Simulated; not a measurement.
# Lu2Ga3Cu: the cost of one run

Program: an electronic-structure code. Level of theory: DFT PBE, scalar-relativistic, plane waves, PAW. These are calculated values, not measurements.

### Step 1. The system as given

The structure is trigonal, space group P3m1 (No. 156). The conventional cell has a = 4.282 Å, b = 4.282 Å, c = 6.980 Å, α = 90.00°, β = 90.00°, γ = 120.00°. Around Lu (site symmetry 3m) lie 3 Cu at 2.81 Å and 6 Ga at 2.90 to 3.04 Å. Lu (site symmetry 3m) is surrounded by 9 Ga at 2.89 to 3.31 Å and 3 Cu at 3.14 Å and 1 Lu at 3.27 Å. Ga (site symmetry 3m) is surrounded by 3 Cu at 2.51 Å. Ga (site symmetry 3m) has 4 Ga at 2.57 to 2.99 Å and 3 Lu at 2.89 Å as nearest neighbours. Around Ga (site symmetry 3m) lie 3 Ga at 2.57 Å and 1 Cu at 2.85 Å and 3 Lu at 2.90 Å. Around Cu (site symmetry 3m) lie 4 Ga at 2.51 to 2.85 Å and 3 Lu at 2.81 Å.

Structure file:

```xyz
6
Lattice="4.2820 0.0000 0.0000 -2.1410 3.7083 0.0000 0.0000 0.0000 6.9800" Properties=species:S:1:pos:R:3 pbc="T T T"
Lu    2.1410    1.2361    5.0966
Lu    2.1410    1.2361    1.8255
Ga    0.0000    0.0000    3.3203
Ga    0.0000    0.0000    0.3262
Ga    0.0000    2.4722    6.6111
Cu    0.0000    2.4722    3.7602
```

The structure comes from the Materials Project (structure only).

### Step 2. Ground state at the listed geometry

File input.yaml:

```yaml
crystal:
  lattice:
    - [4.2819843377, 0.0, 0.0]
    - [-2.1409921688, 3.708307215, 0.0]
    - [0.0, 0.0, 6.97996754]
  atoms:
    - { symbol: Lu, position: [0.66666667, 0.33333333, 0.73017589] }
    - { symbol: Lu, position: [0.66666667, 0.33333333, 0.26153473] }
    - { symbol: Ga, position: [0.0, 0.0, 0.47569462] }
    - { symbol: Ga, position: [0.0, 0.0, 0.04673307] }
    - { symbol: Ga, position: [0.33333333, 0.66666667, 0.94714889] }
    - { symbol: Cu, position: [0.33333333, 0.66666667, 0.5387148] }
basis:
  ecutwfc: 420
  fft_grid_basis: typed
kpoints:
  mp_grid: { grid: [9, 9, 6] }
hamiltonian:
  xc: pbe
  pseudopotentials: { kind: paw }
scf:
  occupations: { method: gaussian, width: 0.05 }
output:
  forces: true
  stress: true
  eigenvalues: true
  bader: true
  write_density: true
  volumetric_format: npy
  elf: true
```

Started as:

```
$ dft run input.yaml --threads 2 --pin off --max-ram 4096MiB --backend cpu --events-out ev --progress --plain --runs-dir out
```

What time and memory should one allow on 2 threads of Arm Neoverse N1, shared host?

About 2 min, with a peak of 0.61 GiB.
